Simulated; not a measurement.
# Be2AgS3: a trial structure relaxed, part 3 of 3

Where does this trial cell of Be2AgS3 go when cell and atoms are let free?

DFT PBE, scalar-relativistic, plane waves, PAW. The steps go on from the part before.

## Step 6: Final relaxation

The end of the coarse run is made exact in the group found at a tolerance of 0.06 Å and reduced to its primitive cell.

Input file input.yaml:

```yaml
crystal:
  lattice:
    - [3.3038900435, 0.0, 0.0]
    - [-1.6519450217, 2.861252709, 0.0]
    - [0.0, 0.0, 9.2071462062]
  atoms:
    - { symbol: Be, position: [0.3333333333, 0.6666666667, 0.6659825829] }
    - { symbol: Be, position: [0.6666666667, 0.3333333333, 0.3340174171] }
    - { symbol: Ag, position: [0.0, 0.0, 0.0] }
    - { symbol: S, position: [0.0, 0.0, 0.5] }
    - { symbol: S, position: [0.3333333333, 0.6666666667, 0.2178207415] }
    - { symbol: S, position: [0.6666666667, 0.3333333333, 0.7821792585] }
basis:
  ecutwfc: 420
kpoints:
  mp_grid: { grid: [12, 12, 4] }
hamiltonian:
  xc: pbe
scf:
  occupations: { method: gaussian, width: 0.1 }
output:
  forces: true
  stress: true
  eigenvalues: true
  write_density: true
  write_potential: true
  elf: true
  volumetric_format: npy
relax:
  adjacent_minimum: "off"
  f_tol: 0.01
  max_steps: 80
  cell: { stress_tol: 0.05 }
```

The run is started by

```bash
$ dft run input.yaml --threads 1 --pin off --max-ram 2560MiB --backend cpu --events-out ev --progress --plain --runs-dir out
```

Standard output:

```text
Warning: RAYON_NUM_THREADS=1 ignored (pool sized by the plan → 1); use --threads N
Engine: dft, x86_64-unknown-linux-gnu
Pseudopotentials: kind: paw
Pseudopotential: Be, paw, valence charge 2, recommended cutoff 420 eV (normal), Be.paw
Pseudopotential: Ag, paw, valence charge 19, recommended cutoff 420 eV (normal), Ag.paw
Pseudopotential: S, paw, valence charge 6, recommended cutoff 420 eV (normal), S.paw
Functional definition: PBE
  parameter kappa = 0.804
  parameter beta = 0.06672455060314922
  exchange = pbe_x(kappa = kappa, mu = beta*pi^2/3)
  correlation = pbe_c(beta = beta)
Crystal: 6 atoms, lattice volume = 87.038 Å³
Basis set: ecut = 420 eV, 1735 PW (Γ), exchange–correlation on 48×48×128 points (8 copies of the dense FFT grid, shifted against one another)
Bands: 27, of which v1, the nominal top of the filled ones, is band 21 counted from 1 (20 counted from 0)
Symmetry: 12 space group operations
Space group: P-3m1 (ITA 164), of the structure as read, at distance tolerance 4.4e-5 Å
k-points: 69 of 576
Non-local potential: Be, projectors of the file, l = 0: 2, l = 1: 2, l = 2: 1
Non-local potential: Ag, projectors of the file, l = 0: 3, l = 1: 2, l = 2: 2, l = 3: 1
Non-local potential: S, projectors of the file, l = 0: 2, l = 1: 2, l = 2: 2
PAW form: soft (Blöchl's): semilocal exchange-correlation on the pseudo side does not see the compensation charge
PAW one-centre angular grid: Be, 110 points (default); XC on 64 Gauss nodes
PAW one-centre angular grid: Ag, 590 points (default); XC on 64 Gauss nodes
PAW one-centre angular grid: S, 110 points (default); XC on 64 Gauss nodes
Initial density: superposition of atomic densities (neutral atoms: chi_scale 0, normalization atom), corrected by the library's trained network
Initial wavefunctions: pseudopotential atomic-orbital guess
Functional: x = pbe(κ = 0.804, μ = 0.2195149727645171), c = pbe(β = 0.06672455060314922)
SCF iter   1: F=—  HF=-10483.985792 eV  |F-HF|=—  |Δ(HF+E_count)|=         —  Δρ=2.50e-3  dr2=1.82e-2  ethr=1.77e-3  ⟨swp⟩=6.2  Hψ=8949  notcnv=0
preconditioner: auto → Kerker (q_TF=auto, 2.407 Å⁻¹)  [metal: Δε(μ)=0.010 eV  Ē_g=9.684 eV  σ=0.100 eV  W_gap=0.06  n_scr=24 (ndim 8)  ℏωp=22.9 eV  f_vac=0.000  D(μ)=3.31/eV (n_scr^D=36)]
SCF iter   2: F=—  HF=-10483.984517 eV  |F-HF|=—  |Δ(HF+E_count)|=   1.27e-3  Δρ=1.52e-3  dr2=1.25e-2  ethr=4.45e-5  ⟨swp⟩=1.1  Hψ=2422  notcnv=0  defer=1
SCF iter   3: F=—  HF=-10483.983421 eV  |F-HF|=—  |Δ(HF+E_count)|=   1.10e-3  Δρ=4.90e-4  dr2=1.75e-3  ethr=3.04e-5  ⟨swp⟩=1.4  Hψ=1834  notcnv=0  defer=1
SCF iter   4: F=—  HF=-10483.983239 eV  |F-HF|=—  |Δ(HF+E_count)|=   1.82e-4  Δρ=2.73e-4  dr2=2.12e-4  ethr=4.26e-6  ⟨swp⟩=1.0  Hψ=1760  notcnv=0  defer=1
SCF iter   5: F=—  HF=-10483.983208 eV  |F-HF|=—  |Δ(HF+E_count)|=   3.10e-5  Δρ=6.71e-5  dr2=7.79e-6  ethr=5.18e-7  ⟨swp⟩=1.3  Hψ=1796  notcnv=0  defer=1
SCF iter   6: F=—  HF=-10483.983312 eV  |F-HF|=—  |Δ(HF+E_count)|=   1.04e-4  Δρ=2.09e-5  dr2=4.12e-7  ethr=1.90e-8  ⟨swp⟩=2.3  Hψ=2726  notcnv=0  defer=1
SCF iter   7: F=-10483.983312 eV  HF=-10483.983312 eV  |F-HF|=2.91e-8  |Δ(HF+E_count)|=   1.78e-8  Δρ=6.90e-6  dr2=4.44e-8  ethr=2.44e-10  ⟨swp⟩=12.2  Hψ=12776  notcnv=0
SCF 1 converged in 7 iterations: F = -10483.983312 eV  dr2 = 4.44e-8
relax step   1: F+E_penalty+E_count = -10483.98331241 eV  Δ(F+E_penalty+E_count) = +0.000e0 eV  max|allowed force component| = 1.027e-1 eV/Å  Δτ_max = 0.0000 Å  P = +0.039 GPa  Ω = 87.038 Å³  (7 SCF iters, dr2 threshold 1.00e-7 eV, accepted)
Crystal: 6 atoms, lattice volume = 87.348 Å³
Basis set: ecut = 420 eV, 1723 PW (Γ), exchange–correlation on 48×48×128 points (8 copies of the dense FFT grid, shifted against one another)
Initial density: handed on by an earlier stage of this run
Initial wavefunctions: those handed on with the density
iter 1 solved again at ethr=4.64e-5 eV; its pass at ethr=3.10e-3 eV (dr2=1.90e-2 eV) is discarded
SCF iter   1: F=—  HF=-10484.001132 eV  |F-HF|=—  |Δ(HF+E_count)|=         —  Δρ=3.19e-3  dr2=1.88e-2  ethr=4.64e-5  ⟨swp⟩=1.0  Hψ=9728  notcnv=0
preconditioner: auto → Kerker (q_TF=auto, 2.405 Å⁻¹)  [metal: Δε(μ)=0.026 eV  Ē_g=9.681 eV  σ=0.100 eV  W_gap=0.15  n_scr=24 (ndim 8)  ℏωp=22.8 eV  f_vac=0.000  D(μ)=3.07/eV (n_scr^D=24)]
SCF iter   2: F=—  HF=-10483.999500 eV  |F-HF|=—  |Δ(HF+E_count)|=   1.63e-3  Δρ=1.48e-3  dr2=3.87e-3  ethr=4.59e-5  ⟨swp⟩=1.0  Hψ=1863  notcnv=0
SCF iter   3: F=—  HF=-10483.999172 eV  |F-HF|=—  |Δ(HF+E_count)|=   3.29e-4  Δρ=3.94e-4  dr2=5.60e-4  ethr=9.45e-6  ⟨swp⟩=1.0  Hψ=1863  notcnv=0
SCF iter   4: F=—  HF=-10483.999238 eV  |F-HF|=—  |Δ(HF+E_count)|=   6.60e-5  Δρ=1.67e-4  dr2=7.63e-5  ethr=1.37e-6  ⟨swp⟩=1.0  Hψ=1864  notcnv=0
SCF iter   5: F=—  HF=-10483.999225 eV  |F-HF|=—  |Δ(HF+E_count)|=   1.26e-5  Δρ=8.17e-5  dr2=1.60e-5  ethr=1.86e-7  ⟨swp⟩=2.5  Hψ=3208  notcnv=0
SCF iter   6: F=—  HF=-10483.999224 eV  |F-HF|=—  |Δ(HF+E_count)|=   1.47e-6  Δρ=2.12e-5  dr2=7.51e-7  ethr=3.90e-8  ⟨swp⟩=2.0  Hψ=2857  notcnv=0
SCF iter   7: F=-10483.999224 eV  HF=-10483.999224 eV  |F-HF|=2.25e-9  |Δ(HF+E_count)|=   1.25e-7  Δρ=4.34e-6  dr2=1.86e-8  ethr=1.46e-9  ⟨swp⟩=9.1  Hψ=11899  notcnv=0
SCF 2 converged in 7 iterations: F = -10483.999224 eV  dr2 = 1.86e-8
relax step   2: F+E_penalty+E_count = -10483.99922376 eV  Δ(F+E_penalty+E_count) = -1.591e-2 eV  max|allowed force component| = 1.454e-1 eV/Å  Δτ_max = 0.0225 Å  P = -0.080 GPa  Ω = 87.348 Å³  energy of the carried Pulay correction = -5.020e-5 eV  (7 SCF iters, dr2 threshold 6.00e-7 eV, accepted)
Crystal: 6 atoms, lattice volume = 87.078 Å³
iter 1 solved again at ethr=1.76e-6 eV; its pass at ethr=3.10e-3 eV (dr2=7.21e-4 eV) is discarded
SCF iter   1: F=—  HF=-10484.001812 eV  |F-HF|=—  |Δ(HF+E_count)|=         —  Δρ=9.39e-4  dr2=8.05e-4  ethr=1.76e-6  ⟨swp⟩=2.4  Hψ=9426  notcnv=0
preconditioner: auto → Kerker (q_TF=auto, 2.406 Å⁻¹)  [metal: Δε(μ)=0.011 eV  Ē_g=9.708 eV  σ=0.100 eV  W_gap=0.06  n_scr=24 (ndim 8)  ℏωp=22.9 eV  f_vac=0.000  D(μ)=3.01/eV (n_scr^D=24)]
SCF iter   2: F=—  HF=-10484.001694 eV  |F-HF|=—  |Δ(HF+E_count)|=   1.18e-4  Δρ=4.68e-4  dr2=1.57e-4  ethr=1.76e-6  ⟨swp⟩=2.6  Hψ=2738  notcnv=0
SCF iter   3: F=—  HF=-10484.001807 eV  |F-HF|=—  |Δ(HF+E_count)|=   1.13e-4  Δρ=1.68e-4  dr2=3.01e-5  ethr=3.84e-7  ⟨swp⟩=2.0  Hψ=3042  notcnv=0
SCF iter   4: F=—  HF=-10484.001804 eV  |F-HF|=—  |Δ(HF+E_count)|=   2.38e-6  Δρ=4.57e-5  dr2=2.17e-6  ethr=7.34e-8  ⟨swp⟩=2.4  Hψ=2959  notcnv=0
SCF iter   5: F=-10484.001804 eV  HF=-10484.001804 eV  |F-HF|=2.61e-7  |Δ(HF+E_count)|=   3.47e-8  Δρ=1.30e-5  dr2=4.26e-7  ethr=1.46e-9  ⟨swp⟩=9.1  Hψ=12995  notcnv=0
SCF 3 converged in 5 iterations: F = -10484.001804 eV  dr2 = 4.26e-7
relax step   3: F+E_penalty+E_count = -10484.00180409 eV  Δ(F+E_penalty+E_count) = -2.580e-3 eV  max|allowed force component| = 5.122e-2 eV/Å  Δτ_max = 0.0178 Å  P = +0.096 GPa  Ω = 87.078 Å³  energy of the carried Pulay correction = -6.520e-6 eV  (5 SCF iters, dr2 threshold 6.00e-7 eV, accepted)
[... 10 lines left out ...]
relax step   4: F+E_penalty+E_count = -10484.00226394 eV  Δ(F+E_penalty+E_count) = -4.599e-4 eV  max|allowed force component| = 4.167e-2 eV/Å  Δτ_max = 0.0030 Å  P = +0.058 GPa  Ω = 87.065 Å³  energy of the carried Pulay correction = -4.496e-6 eV  (6 SCF iters, dr2 threshold 1.64e-7 eV, accepted)
[... 12 lines left out ...]
relax step   5: F+E_penalty+E_count = -10484.00297489 eV  Δ(F+E_penalty+E_count) = -7.109e-4 eV  max|allowed force component| = 2.280e-3 eV/Å  Δτ_max = 0.0152 Å  P = +0.121 GPa  Ω = 86.845 Å³  energy of the carried Pulay correction = +3.122e-5 eV  (7 SCF iters, dr2 threshold 1.09e-7 eV, accepted)
[... 8 lines left out ...]
relax step   6: F+E_penalty+E_count = -10484.00300927 eV  Δ(F+E_penalty+E_count) = -3.438e-5 eV  max|allowed force component| = 3.173e-4 eV/Å  Δτ_max = 0.0012 Å  P = +0.003 GPa  Ω = 86.972 Å³  energy of the carried Pulay correction = +1.071e-5 eV  (4 SCF iters, dr2 threshold 4.43e-8 eV, accepted)
Basis set: ecut = 420 eV, 1685 PW (Γ), exchange–correlation on 48×48×120 points (8 copies of the dense FFT grid, shifted against one another)
Initial wavefunctions: pseudopotential atomic-orbital guess (no wavefunctions were taken with the density)
iter 1 solved again at ethr=4.35e-6 eV; its pass at ethr=3.10e-3 eV (dr2=1.78e-3 eV) is discarded
SCF iter   1: F=—  HF=-10484.002897 eV  |F-HF|=—  |Δ(HF+E_count)|=         —  Δρ=4.27e-5  dr2=2.59e-7  ethr=4.35e-6  ⟨swp⟩=2.0  Hψ=12159  notcnv=0
eigensolver tolerance schedule: the retry pair's looser diagonalisation over-reported the residual by 6872.50 of it (diagonalisation noise at an unbounded share of the residual, at the tolerance the schedule requests for it); recorded, not acted on — ethr = c·dr2/N_el stays at c = 1.0e-1
preconditioner: auto → Kerker (q_TF=auto, 2.407 Å⁻¹)  [metal: Δε(μ)=0.022 eV  Ē_g=9.715 eV  σ=0.100 eV  W_gap=0.12  n_scr=24 (ndim 8)  ℏωp=22.9 eV  f_vac=0.000  D(μ)=2.98/eV (n_scr^D=24)]
SCF iter   2: F=—  HF=-10484.002972 eV  |F-HF|=—  |Δ(HF+E_count)|=   7.50e-5  Δρ=2.21e-5  dr2=6.88e-8  ethr=6.32e-10  ⟨swp⟩=2.8  Hψ=3609  notcnv=0
SCF iter   3: F=—  HF=-10484.002972 eV  |F-HF|=—  |Δ(HF+E_count)|=   3.89e-7  Δρ=2.48e-6  dr2=3.59e-9  ethr=1.68e-10  ⟨swp⟩=2.0  Hψ=3118  notcnv=0
SCF iter   4: F=—  HF=-10484.002972 eV  |F-HF|=—  |Δ(HF+E_count)|=   2.86e-9  Δρ=8.85e-7  dr2=1.08e-9  ethr=8.75e-12  ⟨swp⟩=2.3  Hψ=2895  notcnv=0
SCF iter   5: F=—  HF=-10484.002972 eV  |F-HF|=—  |Δ(HF+E_count)|=  7.09e-11  Δρ=3.61e-7  dr2=1.13e-10  ethr=2.63e-12  ⟨swp⟩=2.0  Hψ=2835  notcnv=0
SCF iter   6: F=-10484.002972 eV  HF=-10484.002972 eV  |F-HF|=3.64e-11  |Δ(HF+E_count)|=  2.00e-11  Δρ=1.63e-7  dr2=4.48e-11  ethr=1.00e-12  ⟨swp⟩=5.2  Hψ=7565  notcnv=0
SCF 7 converged in 6 iterations: F = -10484.002972 eV  dr2 = 4.48e-11
relax step   7: F+E_penalty+E_count = -10484.00297250 eV  Δ(F+E_penalty+E_count) = +3.678e-5 eV  max|allowed force component| = 3.415e-4 eV/Å  Δτ_max = 0.0000 Å  P = +0.003 GPa  Ω = 86.972 Å³  stress off target by 3.50e-3 GPa  SCF on the basis re-selected at this cell (its energy is not comparable with the rows above)  (6 SCF iters)
basis re-selected at this cell: Δ(F+E_penalty+E_count) = +3.678e-5 eV, ΔP = +0.000 GPa vs the last step (what re-selecting the basis moved, of the pressure what is left beyond the Pulay correction that the steps carried, after the strain that the cell walked since its last selection, with what the two solves' SCF thresholds leave and, on support functions, any second-order correction that the steps lacked; it is no measure of the basis error at this ecutwfc). The dense FFT grid was sized anew with the basis: this SCF ran on 24×24×60 points, the steps before it on 24×24×64, so part of this shift can come from that change (see relax.cell in the input reference). This SCF's stress stands 3.50e-3 GPa from its target on what of the cell is left free (relax.cell.stress_tol is 5.00e-2 GPa) and its largest allowed force component is 3.42e-4 eV/Å (relax.f_tol is 1.00e-2 eV/Å): within both
SCF converged after 6 iterations
Free energy (F): -10484.002972 eV
Harris-Foulkes:  -10484.002972 eV  (|F-HF|=3.64e-11)
Internal energy: -10483.988067 eV  (E = F + TS)
E sigma→0 (E₀):  -10483.995520 eV
Entropy (-TS):   -0.014906 eV (-2.484 meV/atom)
Fermi energy:    8.964387 eV
--- Per-component energies (eV) ---
  E_band       = -304.907985
  E_kinetic    = 886.658593
  E_local      = -4508.177731  (includes V_loc(G=0)·N_el)
  E_nonlocal   = 176.076350
  E_hartree    = 2054.343687
  E_xc         = -514.221325
  E_vxc        = -537.076379  (∫ρ·V_xc dr)
  E_paw        = -5823.164221  (= ΣΔE_a)
  E_vpaw       = -431.076119  (= ΣTr[D̂ρ^β])
  E_aug_tail   = 0.000317  (compensation charges beyond the density's cutoff)
  E_ewald      = -2755.503737
  E_smearing   = -0.014906  (= −TS)
  E_closure    = -0.000000  (closes the sum)
  Σ components = -10484.002972   (vs F -10484.002972, Δ=0.00e0)
--- Forces (eV/Å), atoms counted from 1 ---
  atom   1  Be    -0.00000000     0.00000000     0.00034153
  atom   2  Be     0.00000000    -0.00000000    -0.00034153
  atom   3  Ag     0.00000000    -0.00000000     0.00000000
  atom   4  S      0.00000000     0.00000000     0.00000000
  atom   5  S      0.00000000     0.00000000     0.00015915
  atom   6  S     -0.00000000    -0.00000000    -0.00015915
  max |Σ_I F_I| component: 2.31e-17 eV/Å
--- Stress (GPa, compression-positive) ---
        0.003501       0.000000       0.000000
        0.000000       0.003501       0.000000
        0.000000       0.000000       0.002163
  P = ⅓ Tr σ = 0.0031 GPa (0.031 kbar)
--- Band table (eV; the first three rows and the last of 69) ---
  k-point 0: bands = ["-82.1431", "-45.6605", "-45.6316", "-45.6316", "-5.5077", "-4.6221", "-3.6234", "3.4812", "3.6474", "5.0497", "5.0497", "5.4005", "5.5605", "5.5605", "8.4658", "8.4658", "8.4785", "8.8176", "8.8176", "8.8348", "8.8348", "12.1183", "13.6190", "14.2471", "14.2478", "14.2478", "15.4815"]
  k-point 1: bands = ["-82.1431", "-45.6605", "-45.6316", "-45.6316", "-5.4691", "-4.7331", "-3.5252", "2.7890", "4.4892", "5.0499", "5.0499", "5.5336", "5.5602", "5.5602", "7.9005", "8.4560", "8.4560", "8.7747", "8.7747", "8.8938", "8.8938", "12.6163", "13.5263", "14.1077", "14.1077", "14.4431", "15.7241"]
  k-point 2: bands = ["-82.1431", "-45.6605", "-45.6316", "-45.6316", "-5.4212", "-4.8416", "-3.4381", "2.4955", "4.8593", "5.0500", "5.0500", "5.5599", "5.5599", "5.9532", "7.1605", "8.4464", "8.4464", "8.7591", "8.7591", "8.9253", "8.9253", "13.1410", "13.4459", "13.9969", "13.9969", "14.9190", "14.9394"]
  k-point 68: bands = ["-82.1419", "-45.6580", "-45.6457", "-45.6457", "-3.0407", "-3.0407", "-2.7743", "3.2775", "3.4046", "3.4046", "3.9668", "3.9668", "4.9472", "5.2621", "5.2621", "5.7573", "6.3209", "6.3209", "7.7129", "7.7129", "7.7735", "13.1900", "13.9916", "13.9916", "14.6156", "14.7270", "14.7270"]
--- Relaxed structure (6 steps of the walk, 6 accepted, 1 SCFs on fresh bases) ---
  F+E_penalty+E_count = -10484.00297250 eV   max|allowed force component| = 3.415e-4 eV/Å   (the final SCF, on the basis selected at the relaxed cell)
  cell:  # Å, volume = 86.9715 Å³
    - [3.348606082194144, -2.925830468029567e-11, -4.36269196910313e-18]
    - [-1.6743030410717337, 2.89997793446184, 2.9084613127256443e-18]
    - [-1.2157772287541795e-17, 2.339764367731511e-18, 8.956085027664022]
  atoms:
    - { symbol: Be, position: [0.3333333333333333, 0.6666666666666666, 0.6646742325226875] }
    - { symbol: Be, position: [0.6666666666666666, 0.33333333333333326, 0.33532576747731246] }
    - { symbol: Ag, position: [5.28047108181902e-35, 7.160528955587379e-35, 7.850439562227679e-21] }
    - { symbol: S, position: [0.0, 4.81482486096809e-35, 0.5] }
    - { symbol: S, position: [0.3333333333333333, 0.6666666666666666, 0.21762087981474676] }
    - { symbol: S, position: [0.6666666666666666, 0.33333333333333326, 0.7823791201852531] }
```

Wall time 1.8 min (1 thread of Intel Xeon at 2.50GHz (Skylake/Cascade Lake), shared host); peak memory 0.48 GiB.

Step by step:

```
step  energy from step 1 (eV/cell)  largest force component (eV/Å)  pressure (GPa)  volume (Å³)
   1                        0.0000                          0.1027            0.04        87.04
   2                       -0.0159                          0.1454           -0.08        87.35
   3                       -0.0185                          0.0512            0.10        87.08
   4                       -0.0190                          0.0417            0.06        87.07
   5                       -0.0197                          0.0023            0.12        86.85
   6                       -0.0197                          0.0003            0.00        86.97
   7                       -0.0197                          0.0003            0.00        86.97
```

Step 1 is the start. Step 7 repeats the geometry before it on a plane-wave basis chosen anew for that cell, so its energy need not be comparable with the rows above.

|  | before | after | change |
| --- | --- | --- | --- |
| a (Å) | 3.304 | 3.349 | +1.4 % |
| b (Å) | 3.304 | 3.349 | +1.4 % |
| c (Å) | 9.207 | 8.956 | -2.7 % |
| volume (Å³/atom) | 14.51 | 14.50 | -0.1 % |
| shortest distance (Å) | 2.187 | 2.202 | +0.7 % |
| space group (0.01 Å) | P-3m1 | P-3m1 | same |

The run keeps the 12 symmetry operations of the start, so it could not have lowered the symmetry.

Density in a lattice plane of the grid's cell (edges 3.35 and 8.96 Å, at 0.000 of the third edge), which holds Ag and S.

Ten even steps from ' ' (0.06 e/Å³) to '@' (21.09 e/Å³):
```
==::          ::
                
                
                
                
                
                
                
                
                
                
                
                
                
                
                
                
                
==::          ::
@@++          ++
```
Columns run along the first of these edges and rows up along the second, over one cell in 8 and 20 even steps from the bottom left corner. Atoms in the plane (fractional): Ag at (0.00, 0.00), S at (0.00, 0.50).

ELF in the same plane.

Ten even steps from ' ' (0.01) to '@' (0.90):
```
##**--......--**
--::..::--::..::
....::**##**::..
    ==%%@@%%==  
    ++@@@@@@++  
    --##@@##--  
----::--==--::--
@@%%**--..--**%%
++%%@@++..++@@%%
  ++@@++..++@@++
++%%@@++..++@@%%
@@%%**--..--**%%
----::--==--::--
    --##@@##--  
    ++@@@@@@++  
    ==%%@@%%==  
....::**##**::..
--::..::--::..::
##**--......--**
@@##==..  ..==##
```
Columns run along the first of these edges and rows up along the second, over one cell in 8 and 20 even steps from the bottom left corner. Atoms in the plane (fractional): Ag at (0.00, 0.00), S at (0.00, 0.50).

Both are smooth fields of the valence electrons: close to the nuclei they are not physical.

Outside the cores ELF peaks at 0.91 on the S–Be line, 0.9 Å from S; 0.88 in the shell around S, 0.8 Å from S.

## Step 7: Outcome

This closing draws on all 3 parts.

```
                              quantity                                                                       value
symmetry at the end (tolerance 0.05 Å)                                                 space group P-3m1 (No. 164)
                     conventional cell  a = 3.349 Å, b = 3.349 Å, c = 8.956 Å, α = 90.00°, β = 90.00°, γ = 120.00°
                                volume                                                               14.50 Å³/atom
              energy over the elements                                                               -0.29 eV/atom
                       gap on the mesh                                                                none (metal)
```

The space group P-3m1 (No. 164) is kept, at nearly the size of the first guess. A negative formation energy is needed for stability but isn't enough; other structures and compounds were not set against it here. No finished test with a distortion of lower symmetry is shown, so the end may be a saddle point. A spin-polarised run here lost its starting moments, which speaks against magnetism, though one start doesn't rule it out. Other magnetic orders were not searched.
